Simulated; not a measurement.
**ScC2: one candidate structure**

Where does ScC2 go from the start given, cubic Laves (C15) type (Fd-3m, No. 227)?

Computed with an electronic-structure code (DFT PBE, scalar-relativistic, plane waves, PAW, unless a step's input says otherwise).

3 further runs of the same task are left out: 3 set aside as unsound or not needed.

### Step 1. The structure to begin with

It takes space group Fd-3m (No. 227, cubic). The conventional cell has a = 6.526 Å, b = 6.526 Å, c = 6.526 Å, α = 90.00°, β = 90.00°, γ = 90.00°. Around Sc (site symmetry -43m) lie 12 C at 2.71 Å and 4 Sc at 2.83 Å. C (site symmetry -3m) has 6 C at 2.31 Å and 6 Sc at 2.71 Å as nearest neighbours.

Coordinates:

```
Sc C
1.0
     0.00000    3.26318    3.26318
     3.26318    0.00000    3.26318
     3.26318    3.26318    0.00000
Sc C
2 4
Direct
  0.00000 0.00000 0.00000
  0.25000 0.25000 0.25000
  0.62500 0.62500 0.62500
  0.12500 0.62500 0.62500
  0.62500 0.62500 0.12500
  0.62500 0.12500 0.62500
```

### Step 2. Probe: one point at the start

Contents of input.yaml:

```yaml
crystal:
  lattice:
    - [0.0, 3.2631793978, 3.2631793978]
    - [3.2631793978, 0.0, 3.2631793978]
    - [3.2631793978, 3.2631793978, 0.0]
  atoms:
    - { symbol: Sc, position: [0.0, 0.0, 0.0] }
    - { symbol: Sc, position: [0.25, 0.25, 0.25] }
    - { symbol: C, position: [0.625, 0.625, 0.625] }
    - { symbol: C, position: [0.125, 0.625, 0.625] }
    - { symbol: C, position: [0.625, 0.625, 0.125] }
    - { symbol: C, position: [0.625, 0.125, 0.625] }
basis:
  ecutwfc: 420
kpoints:
  mp_grid: { grid: [6, 6, 6] }
hamiltonian:
  xc: pbe
scf:
  occupations: { method: gaussian, width: 0.1 }
  lower_state_search: "off"
output:
  forces: true
  stress: true
  eigenvalues: true
```

Launch:

```
$ dft run input.yaml --threads 1 --pin off --max-ram 2560MiB --backend cpu --events-out ev --progress --plain --runs-dir out
```

Log (excerpt; [...] marks lines left out):

```text
Warning: RAYON_NUM_THREADS=1 ignored (pool sized by the plan → 1); use --threads N
[...]
Pseudopotentials: kind: paw
Pseudopotential: Sc, paw, valence charge 11, recommended cutoff 420 eV (normal), Sc.paw
Pseudopotential: C, paw, valence charge 4, recommended cutoff 420 eV (normal), C.paw
Functional definition: PBE
[...]
Crystal: 6 atoms, lattice volume = 69.495 Å³
Basis set: ecut = 420 eV, 1363 PW (Γ), exchange–correlation on 64×64×64 points (8 copies of the dense FFT grid, shifted against one another)
Bands: 25, of which v1, the nominal top of the filled ones, is band 19 counted from 1 (18 counted from 0)
Symmetry: 48 space group operations
Space group: Fd-3m (ITA 227), of the structure as read, at distance tolerance 4.1e-5 Å
[...]
Free energy (F): -5264.576025 eV
[...]
E sigma→0 (E₀):  -5264.569593 eV
Entropy (-TS):   -0.012865 eV (-2.144 meV/atom)
Fermi energy:    11.052041 eV
[...]
--- Forces (eV/Å), atoms counted from 1 ---
  atom   1  Sc    -0.00000000     0.00000000     0.00000000
  atom   2  Sc    -0.00000000    -0.00000000    -0.00000000
  atom   3  C      0.00000000    -0.00000000    -0.00000000
  atom   4  C      0.00000000    -0.00000000     0.00000000
  atom   5  C      0.00000000    -0.00000000    -0.00000000
  atom   6  C      0.00000000    -0.00000000    -0.00000000
[...]
--- Stress (GPa, compression-positive) ---
      -19.480613      -0.000000       0.000000
       -0.000000     -19.480613       0.000000
        0.000000       0.000000     -19.480613
  P = ⅓ Tr σ = -19.4806 GPa (-194.806 kbar)
--- Band table (eV; the first three rows and the last of 16) ---
[... band rows left out ...]
[...]
```

Run time: 1.8 s. Hardware: 1 thread of Arm Neoverse V2, shared host; peak memory 0.33 GiB.

The probe gives pressure -19.5 GPa, largest force 0.00 eV/Å, gap on this mesh none (metal). Stress or forces are large, so a loose relaxation on a coarse mesh comes first.

(Part 1 of 3 ends here.)
